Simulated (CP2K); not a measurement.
# GaCl2O (SMILES [O][Ga]([Cl])[Cl]) at GFN2-xTB

What is the vertical ionisation energy of GaCl2O at GFN2-xTB? 

The calculation is run with CP2K 2026.2.

6 further runs of the same task are left out: 6 that didn't finish.

## 1. The structure to begin with

The species is GaCl2O (4 atoms), meant as a doublet with charge 0. As SMILES, `[O][Ga]([Cl])[Cl]`. Geometry: relaxed at PBE0-D4/def2-TZVP.

Bond lengths: O1–Ga2 1.794 Å, Ga2–Cl3 2.110 Å, Ga2–Cl4 2.110 Å. Angles: O1–Ga2–Cl3 118.5°, O1–Ga2–Cl4 118.5°, Cl3–Ga2–Cl4 123.0°.

## 2. A single-point energy at GFN2-xTB

gas.inp

```
&GLOBAL
    PROJECT_NAME gas
    RUN_TYPE ENERGY
    PRINT_LEVEL MEDIUM
&END

&FORCE_EVAL
    METHOD QS
    &DFT
        CHARGE 0
        MULTIPLICITY 2
        UNRESTRICTED_KOHN_SHAM T
        &QS
            METHOD XTB
            EPS_DEFAULT 1.0E-10
            &XTB
                GFN_TYPE TBLITE
                &TBLITE
                    METHOD GFN2
                &END
                CHECK_ATOMIC_CHARGES F
            &END
        &END
        &POISSON
            PERIODIC NONE
            POISSON_SOLVER ANALYTIC
        &END
        &SCF
            SCF_GUESS ATOMIC
            EPS_SCF 1.0E-06
            MAX_SCF 150
            ADDED_MOS 4
            &DIAGONALIZATION
                ALGORITHM STANDARD
            &END
            &MIXING
                METHOD DIRECT_P_MIXING
                ALPHA 0.4
            &END
            &SMEAR ON
                METHOD FERMI_DIRAC
                ELECTRONIC_TEMPERATURE [K] 300
                FIXED_MAGNETIC_MOMENT 1.0
            &END
        &END
        &PRINT
            &MOMENTS
                PERIODIC F
                REFERENCE COM
                MAX_MOMENT 1
            &END
            &MO ON
                ENERGIES T
                OCCUPATION_NUMBERS T
                NDIGITS 6
                &EACH
                    QS_SCF 0
                &END
                ADD_LAST NUMERIC
            &END
            &HIRSHFELD OFF
            &END
        &END
    &END
    &SUBSYS
        &CELL
            ABC [angstrom] 10.2 11 10.5
            PERIODIC NONE
        &END
        &COORD
            UNIT bohr
            O      1.4103026     1.9949839     2.4795096
            Ga     0.0676522     0.0319364     0.0646286
            Cl     1.4369477    -3.6904461    -0.3418515
            Cl    -2.8096448     1.5491975    -2.2406483
        &END
        &TOPOLOGY
            &CENTER_COORDINATES
            &END
        &END
    &END
&END
```

Started as:

```sh
$ OMP_NUM_THREADS=1 cp2k.psmp -i gas.inp -o gas.out
```

The program printed:

```text
CP2K| version string:                                       CP2K version 2026.2
[...]
 GLOBAL| Method name                                                        CP2K
[...]
 GLOBAL| Run type                                                         ENERGY
[...]
                             - Atoms:                                          4
[...]
                             - Spherical basis functions:                     31
[...]
 Number of electrons:                                                         12
[...]
  *** SCF run converged in    28 steps ***
[...]
  Fermi energy:                                                -0.41475270614132
[...]
 TB_DIPOLE| Moment [Debye]         -1.04418336      -1.52681845      -1.87799387
 TB_DIPOLE| Derivative [a.u.]       0.00000000       0.00000000       0.00000000
[...]
 ENERGY| Total FORCE_EVAL ( QS ) energy [hartree]            -14.409707724046442
[...]
```

It took 1 s on 1 thread of Intel Xeon 6975P-C (Granite Rapids), shared host; peak memory 0.19 GiB.

## 3. The singlet cation

run.inp

```
&global
   project_name run
   run_type ENERGY
   print_level MEDIUM
&end global

&force_eval
   method QS
   &dft
      charge 1
      &qs
         method XTB
         eps_default 1.0E-10
         &xtb
            gfn_type TBLITE
            &tblite
               method GFN2
            &end tblite
            check_atomic_charges F
         &end xtb
      &end qs
      &poisson
         periodic NONE
         poisson_solver ANALYTIC
      &end poisson
      &scf
         scf_guess ATOMIC
         eps_scf 1.0E-06
         max_scf 150
         added_mos 4
         &diagonalization
            algorithm STANDARD
         &end diagonalization
         &mixing
            method DIRECT_P_MIXING
            alpha 0.4
         &end mixing
         &smear ON
            method FERMI_DIRAC
            electronic_temperature [K] 300
         &end smear
      &end scf
      # extra output
      &print
         &moments
            periodic F
            reference COM
            max_moment 1
         &end moments
         &mo ON
            energies T
            occupation_numbers T
            ndigits 6
            &each
               qs_scf 0
            &end each
            add_last NUMERIC
         &end mo
         &hirshfeld OFF
         &end hirshfeld
      &end print
   &end dft
   &subsys
      # box in angstrom
      &cell
         abc 10.2 11 10.5
         periodic NONE
      &end cell
      &coord
         UNIT bohr
         O      1.4103026     1.9949839     2.4795096
         Ga     0.0676522     0.0319364     0.0646286
         Cl     1.4369477    -3.6904461    -0.3418515
         Cl    -2.8096448     1.5491975    -2.2406483
      &end coord
      &topology
         &center_coordinates
         &end center_coordinates
      &end topology
   &end subsys
&end force_eval
```

Started as:

```sh
$ OMP_NUM_THREADS=1 cp2k.psmp -i run.inp > run.out 2>&1
```

The program printed:

```text
CP2K| version string:                                       CP2K version 2026.2
[...]
 GLOBAL| Method name                                                        CP2K
[...]
 GLOBAL| Run type                                                         ENERGY
[...]
                             - Atoms:                                          4
[...]
                             - Spherical basis functions:                     31
[...]
 Number of electrons:                                                         22
[...]
  *** SCF run converged in    37 steps ***
[...]
  Fermi energy:                                                -0.70831247575219
[...]
 TB_DIPOLE| Moment [Debye]         -1.18106720      -1.72707049      -2.12404685
 TB_DIPOLE| Derivative [a.u.]       0.00000000       0.00000000       0.00000000
[...]
 ENERGY| Total FORCE_EVAL ( QS ) energy [hartree]            -13.813180122528664
[...]
```

It took 0.95 s on 1 thread of Intel Xeon 6975P-C (Granite Rapids), shared host; peak memory 0.19 GiB.

## 4. Results

At GFN2-xTB:

```
                                                 quantity         value
                             doublet GaCl2O: total energy  -14.40971 Eh
doublet GaCl2O: dipole moment (from atomic charges alone)        2.64 D
       doublet GaCl2O: HOMO energy (highest over α and β)     -12.84 eV
        doublet GaCl2O: LUMO energy (lowest over α and β)     -12.60 eV
                        doublet GaCl2O: dispersion energy  -7.81 kJ/mol
                             singlet cation: total energy  -13.81318 Eh
                              singlet cation: HOMO energy     -19.37 eV
                              singlet cation: LUMO energy     -19.20 eV
                            singlet cation: HOMO–LUMO gap       0.17 eV
                        singlet cation: dispersion energy  -7.14 kJ/mol
       vertical ionisation energy (to the singlet cation)     16.232 eV
```

**Reading.** The vertical ionisation energy comes to 16.23 eV (1566 kJ/mol). Only the singlet of the ionised species was computed; a triplet could lie lower. xTB total energies overstate such differences by several eV unless an empirical shift is taken off; none is applied here. The dipole (doublet GaCl2O) comes from point charges on the atoms alone, without atomic dipoles, so it is partial.
